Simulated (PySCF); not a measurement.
**C₆H₈O: a tour of settings**

Which settings matter for C₆H₈O (`C#CC(=C)OCC`)?

Programs: PySCF 2.14.0, with density-fitted response routines of our own. Each step states its level of theory. These are calculated values for one molecule in the gas phase, unless marked as measured. Atoms count from 0, in the outputs and in this text.

### Step 1. The molecule as given

15 atoms, charge 0, multiplicity 1; geometry from: GFN2-xTB.

Bonds of the start (Å): C0–C1 1.20, C1–C2 1.42, C2–C3 1.33, C2–O4 1.36, O4–C5 1.41, C5–C6 1.52, C0–H7 1.05, C3–H8 1.07, C3–H9 1.07, C5–H10 1.10, C5–H11 1.10, C6–H12 1.09, C6–H13 1.09, C6–H14 1.09.

### Step 2. NMR shieldings: PBE0/pcSseg-1

The job: settings as JSON, then the geometry in Å.

```
{"job": {"kind": "nmr", "xc": "PBE0", "basis": "pcSseg-1"}, "charge": 0, "multiplicity": 1}
C     -2.403453     2.459530    -0.434433
C     -1.817035     1.434664    -0.223158
C     -1.104065     0.226143     0.023360
C     -1.758870    -0.895237     0.332572
O      0.240617     0.392355    -0.099039
C      1.064341    -0.731594     0.121107
C      2.508218    -0.297703    -0.071075
H     -2.933777     3.346464    -0.615863
H     -1.267099    -1.830245     0.526374
H     -2.830832    -0.885185     0.395864
H      0.912456    -1.113151     1.140941
H      0.807284    -1.529630    -0.590115
H      3.172423    -1.141699     0.091222
H      2.754853     0.492608     0.632467
H      2.650526     0.080667    -1.079481
```

Method: GIAO PBE0/pcSseg-1 NMR shielding, non-relativistic, gas phase.

Command:

```
> OMP_NUM_THREADS=1 python probes_run.py task.json out
```

One launch serves the whole session: the jobs run in the order shown.

Standard output:

```text
coarse grid: 12568 points
cycle   1  E = -308.0409892251  dE =  9.677e-01  |g| = 5.882e-01  |ddm| = 3.550e+00
cycle   2  E = -308.0137658894  dE =  2.722e-02  |g| = 7.233e-01  |ddm| = 1.178e+00
cycle   3  E = -308.1111940212  dE = -9.743e-02  |g| = 1.219e-01  |ddm| = 6.552e-01
cycle   4  E = -308.1137440029  dE = -2.550e-03  |g| = 4.055e-02  |ddm| = 1.096e-01
cycle   5  E = -308.1140528100  dE = -3.088e-04  |g| = 1.746e-02  |ddm| = 4.240e-02
cycle   6  E = -308.1141311775  dE = -7.837e-05  |g| = 3.758e-03  |ddm| = 1.717e-02
cycle   7  E = -308.1141334993  dE = -2.322e-06  |g| = 2.308e-03  |ddm| = 3.929e-03
final grid: 121432 points
cycle   8  E = -308.1695178689  dE = -3.206e-05  |g| = 1.282e-02  |ddm| = 5.569e-02
cycle   9  E = -308.1694581546  dE =  5.971e-05  |g| = 2.148e-02  |ddm| = 2.304e-02
cycle  10  E = -308.1695483991  dE = -9.024e-05  |g| = 3.111e-03  |ddm| = 1.659e-02
cycle  11  E = -308.1695508744  dE = -2.475e-06  |g| = 6.112e-04  |ddm| = 2.793e-03
cycle  12  E = -308.1695509454  dE = -7.106e-08  |g| = 2.210e-04  |ddm| = 6.055e-04
cycle  13  E = -308.1695509557  dE = -1.027e-08  |g| = 7.291e-05  |ddm| = 2.130e-04
cycle  14  E = -308.1695509570  dE = -1.339e-09  |g| = 1.762e-05  |ddm| = 6.713e-05
cycle  15  E = -308.1695509571  dE = -7.253e-11  |g| = 4.639e-06  |ddm| = 1.746e-05
converged SCF energy = -308.1695509571

GIAO shielding tensors (ppm)
atom      isotropic    diamagn.    paramagn.     s11        s22        s33       span
  0 C      103.596     258.623    -155.027     40.610     48.814    221.365    180.756
  1 C      101.903     249.885    -147.982     -0.329      7.541    298.497    298.826
  2 C       34.501     251.946    -217.445    -70.767     69.070    105.200    175.967
  3 C       88.822     255.946    -167.124     -7.876    105.047    169.294    177.171
  4 O      186.666     404.383    -217.717     76.302    230.265    253.431    177.129
  5 C      121.494     246.993    -125.499     98.981    103.612    161.889     62.909
  6 C      169.751     245.859     -76.108    155.050    168.552    185.651     30.600
  7 H       29.340      33.725      -4.385     25.017     25.251     37.752     12.735
  8 H       27.299      32.064      -4.765     24.586     25.084     32.227      7.642
  9 H       26.824      29.355      -2.531     25.008     25.251     30.215      5.207
 10 H       28.035      31.631      -3.596     23.726     28.334     32.046      8.320
 11 H       28.034      31.659      -3.626     23.722     28.334     32.045      8.323
 12 H       30.623      27.385       3.237     26.478     27.907     37.483     11.004
 13 H       30.125      29.126       0.999     26.257     28.304     35.815      9.558
 14 H       30.126      29.147       0.980     26.258     28.306     35.815      9.557
```

It took 13 s on 1 thread of Intel Xeon 6975P-C, shared host; peak memory 0.73 GiB.

Shifts follow as δ = σ(reference) − σ, with reference shieldings (ppm) from runs at the same level and on the same kind of geometry: 1H TMS 31.72, 13C TMS 186.9, 17O H2O 336.1. The references are single molecules in the gas phase, so shifts against H2O, NH3, PH3, H3PO4 or CFCl3 are not on the usual liquid scales and can be off by tens of ppm. Atoms listed in one row are averaged.

| atoms | environment | σ (ppm) | δ (ppm) | δ scaled to CDCl3 |
| --- | --- | --- | --- | --- |
| C2 | alkene carbon bearing oxygen | 34.5 | 152.4 | 146.9 |
| C3 | β carbon of an enol-ether or enamine type C=C | 88.8 | 98.1 | 93.8 |
| C1 | alkyne carbon | 101.9 | 85.0 | 81.1 |
| C0 | terminal alkyne carbon | 103.6 | 83.3 | 79.4 |
| C5 | sp3 CH2 bonded to O | 121.5 | 65.4 | 61.9 |
| C6 | methyl carbon | 169.8 | 17.2 | 14.8 |
| H9 | hydrogen on a β carbon of an enol-ether or enamine type C=C | 26.82 | 4.89 | 4.72 |
| H8 | hydrogen on a β carbon of an enol-ether or enamine type C=C | 27.30 | 4.42 | 4.27 |
| H10, H11 | hydrogen on an sp3 CH2 bonded to O | 28.03 | 3.68 | 3.58 |
| H7 | hydrogen on a terminal alkyne carbon | 29.34 | 2.38 | 2.35 |
| H12, H13, H14 | hydrogen on a methyl carbon | 30.29 | 1.43 | 1.45 |
| O4 | ether oxygen | 186.7 | 149.4 | – |

The scaled column applies a straight-line fit of computed shieldings to shifts measured in CDCl3 (root-mean-square error 0.16 ppm for H, 1.9 ppm for C).

The run also stored atomic charges by several schemes (e):

```csv
atoms,Mulliken,IAO,Hirshfeld,ESP fit
C0,-0.33,-0.22,-0.10,-0.32
C1,0.35,-0.02,-0.05,-0.14
C2,0.01,0.19,0.08,0.47
C3,-0.18,-0.40,-0.14,-0.69
O4,-0.47,-0.32,-0.10,-0.36
C5,-0.03,-0.05,0.01,0.39
C6,-0.25,-0.42,-0.12,-0.50
```

Mayer bond orders: C0–C1 2.38, C1–C2 1.04, C2–C3 1.79, C2–O4 1.10, O4–C5 0.87, C5–C6 1.08.

### Step 3. Ultraviolet spectrum: PBE0/def2-SVPD

Settings changed since step 2:

```diff
@@ -1,2 +1,2 @@
-{"job": {"kind": "nmr", "xc": "PBE0", "basis": "pcSseg-1"}, "charge": 0, "multiplicity": 1}
+{"job": {"kind": "uv", "xc": "PBE0", "basis": "def2-SVPD", "nstates": 6, "ntriplets": 2}, "charge": 0, "multiplicity": 1}
 C     -2.403453     2.459530    -0.434433
```

Method: TDDFT PBE0/def2-SVPD, vertical, gas phase, core orbitals frozen in the response.

Standard output:

```text
coarse grid: 12568 points
cycle   1  E = -307.8723451645  dE =  9.035e-01  |g| = 5.572e-01  |ddm| = 1.135e+01
cycle   2  E = -307.8446792670  dE =  2.767e-02  |g| = 6.928e-01  |ddm| = 2.487e+00
cycle   3  E = -307.9384556951  dE = -9.378e-02  |g| = 1.175e-01  |ddm| = 9.350e-01
cycle   4  E = -307.9409118212  dE = -2.456e-03  |g| = 4.006e-02  |ddm| = 1.772e-01
cycle   5  E = -307.9412285144  dE = -3.167e-04  |g| = 1.642e-02  |ddm| = 8.907e-02
cycle   6  E = -307.9413012624  dE = -7.275e-05  |g| = 2.985e-03  |ddm| = 3.522e-02
cycle   7  E = -307.9413030528  dE = -1.790e-06  |g| = 1.639e-03  |ddm| = 8.594e-03
final grid: 121432 points
cycle   8  E = -307.9956087172  dE = -4.306e-05  |g| = 1.104e-02  |ddm| = 1.827e-01
cycle   9  E = -307.9955714854  dE =  3.723e-05  |g| = 1.755e-02  |ddm| = 3.666e-02
cycle  10  E = -307.9956326549  dE = -6.117e-05  |g| = 2.817e-03  |ddm| = 2.157e-02
cycle  11  E = -307.9956347194  dE = -2.065e-06  |g| = 5.485e-04  |ddm| = 4.839e-03
cycle  12  E = -307.9956347779  dE = -5.847e-08  |g| = 2.232e-04  |ddm| = 1.170e-03
cycle  13  E = -307.9956347881  dE = -1.022e-08  |g| = 7.735e-05  |ddm| = 3.963e-04
cycle  14  E = -307.9956347897  dE = -1.553e-09  |g| = 1.899e-05  |ddm| = 1.466e-04
cycle  15  E = -307.9956347898  dE = -9.186e-11  |g| = 4.418e-06  |ddm| = 4.602e-05
converged SCF energy = -307.9956347898

Static polarisability (au): isotropic 78.051, principal 54.098 79.241 100.813

Singlet excitations
state   eV       nm        f      main configurations
  1   5.7430    215.9   0.23254   H->L 0.89
  2   5.8557    211.7   0.00000   H-1->L 0.66, H->L+2 0.24
  3   5.9931    206.9   0.00022   H->L+2 0.52, H-1->L 0.32, H->L+1 0.12
  4   6.4372    192.6   0.01563   H->L+1 0.74, H->L+2 0.16
  5   6.5870    188.2   0.06106   H-2->L 0.81, H-1->L+2 0.12
  6   6.9998    177.1   0.00455   H->L+3 0.79

Triplet excitations (Tamm-Dancoff, eV): 3.5370 5.2908
```

Wall time 20 s (1 thread of Intel Xeon 6975P-C, shared host); peak memory 0.84 GiB.

The orbitals next to the gap, with their largest atomic shares:

```
orbital     eV                       atoms
 HOMO−3  -9.75   O4 43 %, C5 20 %, C6 13 %
 HOMO−2  -8.37   C1 26 %, O4 26 %, C0 25 %
 HOMO−1  -8.27    C0 43 %, C1 43 %, H7 4 %
   HOMO  -6.76   C3 33 %, C2 19 %, O4 15 %
   LUMO  -0.53   C3 25 %, C2 20 %, C0 19 %
 LUMO+1   0.72  C5 16 %, C6 13 %, H11 10 %
 LUMO+2   0.79    C0 27 %, C1 25 %, H7 8 %
```

With each of the 6 states as a Gaussian band of 0.4 eV half-width at 1/e, the curve within the window shown has maxima at 216 nm (ε 9,500), 191 nm (ε 3,300) L/(mol cm). Beyond the last state computed it falls off for lack of states. The curve at chosen wavelengths:

nm, ε (L/mol/cm) and a bar:
```
      170        214 
      173        463 #
      176        886 ##
      179       1490 ####
      181       1952 ######
      184       2612 ########
      187       3077 #########
      190       3266 ##########
      193       3272 ##########
      196       3332 ##########
      198       3538 ###########
      201       4230 #############
      204       5387 #################
      207       6820 #####################
      210       8195 ##########################
      213       9161 #############################
      215       9455 ##############################
      218       9301 ##############################
      221       8506 ###########################
      224       7265 #######################
      227       5824 ##################
      230       4404 ##############
      232       3547 ###########
      235       2458 #######
      238       1625 #####
      241       1029 ###
```

Ground-state properties from the same run:

```csv
property,computed
dipole moment (D),1.28
polarisability (Å³),11.57
HOMO–LUMO gap (eV),6.23
−ε(HOMO) (eV),6.76
```

### Step 4. Shielding tensors: PBE0/pcseg-1

Settings changed since step 3:

```diff
@@ -1,2 +1,2 @@
-{"job": {"kind": "uv", "xc": "PBE0", "basis": "def2-SVPD", "nstates": 6, "ntriplets": 2}, "charge": 0, "multiplicity": 1}
+{"job": {"kind": "nmr", "xc": "PBE0", "basis": "pcseg-1", "pop": true, "scf": {"guess": "1e", "max_cycle": 91}}, "charge": 0, "multiplicity": 1}
 C     -2.403453     2.459530    -0.434433
```

Level: GIAO PBE0/pcseg-1 NMR shielding, non-relativistic, gas phase.

Standard output:

```text
final grid: 121432 points
cycle   1  E = -212.4423102798  dE =  1.608e+01  |g| = 1.123e+01  |ddm| = 9.125e+01
cycle   2  E = -210.9155574947  dE =  1.527e+00  |g| = 1.434e+01  |ddm| = 8.722e+01
cycle   3  E = -278.1431301719  dE = -6.723e+01  |g| = 7.430e+00  |ddm| = 3.250e+01
cycle   4  E = -284.6536970985  dE = -6.511e+00  |g| = 6.273e+00  |ddm| = 7.104e+01
cycle   5  E = -267.5090905795  dE =  1.714e+01  |g| = 7.587e+00  |ddm| = 7.099e+01
cycle   6  E = -307.9654031247  dE = -4.046e+01  |g| = 8.172e-01  |ddm| = 2.450e+01
cycle   7  E = -308.0022455578  dE = -3.684e-02  |g| = 8.236e-01  |ddm| = 1.624e+00
cycle   8  E = -308.1341908098  dE = -1.319e-01  |g| = 1.631e-01  |ddm| = 8.571e-01
cycle   9  E = -308.1345389908  dE = -3.482e-04  |g| = 1.415e-01  |ddm| = 2.839e-01
cycle  10  E = -308.1400237717  dE = -5.485e-03  |g| = 2.906e-02  |ddm| = 1.325e-01
cycle  11  E = -308.1402264942  dE = -2.027e-04  |g| = 8.571e-03  |ddm| = 3.131e-02
cycle  12  E = -308.1402474362  dE = -2.094e-05  |g| = 3.699e-03  |ddm| = 1.356e-02
cycle  13  E = -308.1402504564  dE = -3.020e-06  |g| = 1.505e-03  |ddm| = 4.389e-03
cycle  14  E = -308.1402508384  dE = -3.820e-07  |g| = 8.632e-04  |ddm| = 2.169e-03
cycle  15  E = -308.1402510291  dE = -1.907e-07  |g| = 1.197e-04  |ddm| = 9.341e-04
cycle  16  E = -308.1402510327  dE = -3.549e-09  |g| = 2.666e-05  |ddm| = 1.308e-04
cycle  17  E = -308.1402510328  dE = -1.556e-10  |g| = 1.513e-05  |ddm| = 4.352e-05
converged SCF energy = -308.1402510328

GIAO shielding tensors (ppm)
atom      isotropic    diamagn.    paramagn.     s11        s22        s33       span
  0 C      118.112     267.432    -149.320     61.834     69.538    222.965    161.131
  1 C      115.393     242.777    -127.385     19.621     28.321    298.236    278.614
  2 C       44.626     253.631    -209.005    -56.735     75.718    114.894    171.628
  3 C       99.102     255.404    -156.302      7.487    111.961    177.857    170.370
  4 O      198.471     405.760    -207.288     93.849    236.163    265.401    171.552
  5 C      129.137     246.840    -117.703    106.284    111.811    169.317     63.033
  6 C      178.374     245.550     -67.176    162.659    177.026    195.437     32.778
  7 H       29.462      34.003      -4.541     25.184     25.450     37.753     12.569
  8 H       27.424      31.952      -4.528     24.723     25.233     32.317      7.595
  9 H       26.916      29.182      -2.266     25.039     25.392     30.317      5.278
 10 H       28.211      31.687      -3.476     23.943     28.489     32.202      8.259
 11 H       28.210      31.714      -3.504     23.939     28.489     32.201      8.262
 12 H       30.718      27.351       3.368     26.592     28.028     37.535     10.944
 13 H       30.210      28.989       1.221     26.350     28.429     35.853      9.503
 14 H       30.212      29.009       1.203     26.351     28.430     35.853      9.502
```

Run time: 12 s. Hardware: 1 thread of Intel Xeon 6975P-C, shared host; peak memory 0.8 GiB.

Despite a poor start guess, the SCF converged in 17 cycles.

In short: δ C2 152.3, C3 97.9, C1 81.6, C0 78.8, H9 4.96, H8 4.45 ppm.

(Part 1 of 2 ends here.)
